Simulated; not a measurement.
# Mg3MoN4: where the electrons are

For Mg3MoN4 at its listed geometry, this session asks how the density differs from that of free atoms, which states sit where, how the density follows a moved atom and how charge passes between sublattices.

Program: an electronic-structure code. Level of theory: DFT PBE, scalar-relativistic, plane waves, PAW. These are calculated values, not measurements.

## (1) The system as given

It takes space group P-1 (No. 2, triclinic). The conventional cell has a = 5.336 Å, b = 6.141 Å, c = 6.225 Å, α = 60.46°, β = 74.61°, γ = 72.98°. Mg (site symmetry 1) is surrounded by 6 N at 2.17 to 2.31 Å. Mg (site symmetry 1) is surrounded by 6 N at 2.15 to 2.30 Å. Mg (site symmetry 1) is surrounded by 6 N at 2.18 to 2.28 Å. Around Mo (site symmetry 1) lie 5 N at 1.87 to 2.22 Å. N (site symmetry 1) has 2 Mo at 2.17 to 2.22 Å and 4 Mg at 2.18 to 2.23 Å as nearest neighbours. Around N (site symmetry 1) lie 1 Mo at 1.95 Å and 5 Mg at 2.18 to 2.30 Å. N (site symmetry 1) is surrounded by 1 Mo at 1.94 Å and 4 Mg at 2.15 to 2.26 Å. N (site symmetry 1) has 1 Mo at 1.87 Å and 5 Mg at 2.20 to 2.31 Å as nearest neighbours.

As a file:

```cif
data_structure
_symmetry_space_group_name_H-M 'P-1'
_symmetry_Int_Tables_number 2
_cell_length_a 5.3363
_cell_length_b 6.1411
_cell_length_c 6.2246
_cell_angle_alpha 60.465
_cell_angle_beta 74.607
_cell_angle_gamma 72.980
_cell_volume 167.90
loop_
_atom_site_label
_atom_site_type_symbol
_atom_site_symmetry_multiplicity
_atom_site_Wyckoff_symbol
_atom_site_fract_x
_atom_site_fract_y
_atom_site_fract_z
_atom_site_occupancy
Mg1 Mg 2 i 0.24021 0.37878 0.62223 1
Mg2 Mg 2 i 0.74806 0.63414 0.86255 1
Mg3 Mg 2 i 0.26554 0.86332 0.14644 1
Mo1 Mo 2 i 0.75911 0.14811 0.31656 1
N1 N 2 i 0.00005 0.77229 0.49882 1
N2 N 2 i 0.52193 0.47411 0.26203 1
N3 N 2 i 0.47548 0.99511 0.74870 1
N4 N 2 i 0.01104 0.75426 0.98609 1
```

The structure comes from the Materials Project (structure only).

## (2) The base run

The input, input.yaml:

```yaml
crystal:
  lattice:
    - [5.33629643, 0.0, 0.0]
    - [1.7975268956, 5.8721476321, 0.0]
    - [1.6522587856, 2.7032187092, 5.3579892674]
  atoms:
    - { symbol: Mg, position: [0.240205, 0.378776, 0.622229] }
    - { symbol: Mg, position: [0.759795, 0.621224, 0.377771] }
    - { symbol: Mg, position: [0.748063, 0.634143, 0.862547] }
    - { symbol: Mg, position: [0.251937, 0.365857, 0.137453] }
    - { symbol: Mg, position: [0.265541, 0.863319, 0.14644] }
    - { symbol: Mg, position: [0.734459, 0.136681, 0.85356] }
    - { symbol: Mo, position: [0.759111, 0.148114, 0.316564] }
    - { symbol: Mo, position: [0.240889, 0.851886, 0.683436] }
    - { symbol: "N", position: [5.4e-05, 0.77229, 0.498816] }
    - { symbol: "N", position: [0.999946, 0.22771, 0.501184] }
    - { symbol: "N", position: [0.521934, 0.474106, 0.262034] }
    - { symbol: "N", position: [0.478066, 0.525894, 0.737966] }
    - { symbol: "N", position: [0.475476, 0.995109, 0.748696] }
    - { symbol: "N", position: [0.524524, 0.004891, 0.251304] }
    - { symbol: "N", position: [0.011037, 0.754263, 0.98609] }
    - { symbol: "N", position: [0.988963, 0.245737, 0.01391] }
basis:
  ecutwfc: 420
  fft_grid_basis: typed
kpoints:
  mp_grid: { grid: [6, 6, 6] }
hamiltonian:
  xc: pbe
  pseudopotentials: { kind: paw }
scf:
  occupations: { method: gaussian, width: 0.05 }
output:
  forces: true
  stress: true
  eigenvalues: true
  bader: true
  write_density: true
  volumetric_format: npy
  elf: true
```

Command:

```
> dft run input.yaml --threads 4 --pin off --max-ram 8192MiB --backend cpu --events-out ev --progress --plain --runs-dir out
```

## (4) Energy-resolved densities and projections

The windows are set from the levels of the base run, in eV from its Fermi level.

Edit input.yaml of step 2 so:

```diff
@@ -32,9 +32,28 @@
   occupations: { method: gaussian, width: 0.05 }
+  n_extra_bands: 16
 output:
   forces: true
-  stress: true
+  stress: false
   eigenvalues: true
-  bader: true
-  write_density: true
+  bader: false
+  write_density: false
   volumetric_format: npy
-  elf: true
+  band_densities:
+    - { e_range: [-1.19, -0.58] }
+    - { e_range: [0.58, 1.19] }
+    - { e_range: [-6.58, -4.57] }
+    - { e_range: [-4.57, -2.58] }
+    - { e_range: [0.56, 2.18] }
+    - { e_range: [-6.59, -0.56] }
+    - { e_range: [-15.39, -12.78] }
+  dos:
+    e_range: [-30, 8]
+    de: 0.02
+    method: { smearing: { sigma: 0.03, scheme: gaussian } }
+    projected: { site_lists: { Mg: [Mg], Mo: [Mo], "N": ["N"] } }
+checkpoint:
+  read: start.run
+  write: ck
+  compress: false
+  write_wavefunctions: false
+  write_every: 100000
```

## (5) Moving N12 by 0.05 Å

The shift is (0.011, -0.030, -0.038) Å; all periodic copies of the atom move with it.

Edit input.yaml of step 2 so:

```diff
@@ -17,3 +17,3 @@
     - { symbol: "N", position: [0.521934, 0.474106, 0.262034] }
-    - { symbol: "N", position: [0.478066, 0.525894, 0.737966] }
+    - { symbol: "N", position: [0.4829922127, 0.5240374678, 0.7308262497] }
     - { symbol: "N", position: [0.475476, 0.995109, 0.748696] }
@@ -39,2 +39 @@
   volumetric_format: npy
-  elf: true
```

## (6) The crystal without its Mg atoms

The atoms left keep their places in the same cell.

The input, input.yaml:

```yaml
crystal:
  lattice:
    - [5.33629643, 0.0, 0.0]
    - [1.7975268956, 5.8721476321, 0.0]
    - [1.6522587856, 2.7032187092, 5.3579892674]
  atoms:
    - { symbol: Mo, position: [0.759111, 0.148114, 0.316564] }
    - { symbol: Mo, position: [0.240889, 0.851886, 0.683436] }
    - { symbol: "N", position: [5.4e-05, 0.77229, 0.498816], spin: 1.0 }
    - { symbol: "N", position: [0.999946, 0.22771, 0.501184], spin: 1.0 }
    - { symbol: "N", position: [0.521934, 0.474106, 0.262034], spin: 1.0 }
    - { symbol: "N", position: [0.478066, 0.525894, 0.737966], spin: 1.0 }
    - { symbol: "N", position: [0.475476, 0.995109, 0.748696], spin: 1.0 }
    - { symbol: "N", position: [0.524524, 0.004891, 0.251304], spin: 1.0 }
    - { symbol: "N", position: [0.011037, 0.754263, 0.98609], spin: 1.0 }
    - { symbol: "N", position: [0.988963, 0.245737, 0.01391], spin: 1.0 }
magnetization:
  spin_polarized: true
basis:
  ecutwfc: 420
  fft_grid_basis: typed
kpoints:
  mp_grid: { grid: [6, 6, 6] }
hamiltonian:
  xc: pbe
  pseudopotentials: { kind: paw }
scf:
  occupations: { method: gaussian, width: 0.1 }
output:
  forces: true
  stress: true
  eigenvalues: true
  bader: true
  write_density: true
  volumetric_format: npy
  populations: true
```

## (7) The Mg sublattice alone

The atoms left keep their places in the same cell.

The input, input.yaml:

```yaml
crystal:
  lattice:
    - [5.33629643, 0.0, 0.0]
    - [1.7975268956, 5.8721476321, 0.0]
    - [1.6522587856, 2.7032187092, 5.3579892674]
  atoms:
    - { symbol: Mg, position: [0.240205, 0.378776, 0.622229] }
    - { symbol: Mg, position: [0.759795, 0.621224, 0.377771] }
    - { symbol: Mg, position: [0.748063, 0.634143, 0.862547] }
    - { symbol: Mg, position: [0.251937, 0.365857, 0.137453] }
    - { symbol: Mg, position: [0.265541, 0.863319, 0.14644] }
    - { symbol: Mg, position: [0.734459, 0.136681, 0.85356] }
basis:
  ecutwfc: 420
  fft_grid_basis: typed
kpoints:
  mp_grid: { grid: [6, 6, 6] }
hamiltonian:
  xc: pbe
  pseudopotentials: { kind: paw }
scf:
  occupations: { method: gaussian, width: 0.1 }
output:
  forces: true
  stress: true
  eigenvalues: true
  bader: true
  write_density: true
  volumetric_format: npy
```

(Steps that only read results are left out.)

What does the calculation give? Wanted: gap on the mesh; pressure; Bader charges; the top of the valence band; the bottom of the conduction band; stiffness against the shift of N12.

**Answer**, as computed:

```
                          quantity                                   value
                   gap on the mesh                                 1.18 eV
                          pressure                                -1.6 GPa
                     Bader charges  Mg +1.69, Mo +2.16, N -1.88 to -1.74 e
       the top of the valence band                             N 2p (95 %)
 the bottom of the conduction band            Mo 4d (60 %) and N 2p (30 %)
stiffness against the shift of N12                              12.6 eV/Å²
```

**Reading.** Mo–N (1.87 Å): Δρ is +0.13 e/Å³ at the midpoint. Mg–N (2.15 Å): Δρ is +0.04 e/Å³ at the midpoint.

These are semilocal Kohn-Sham gaps, which aren't the measured quantity. Such gaps usually fall short of the measured ones.

Time and hardware: 5 timed runs behind this (inputs of 6 to 16 atoms) needed 38 s to 2 min of wall time each (median 1.9 min), on 4 threads of Arm Neoverse N1. The hosts were shared, so the times are rough. The program was a development build.
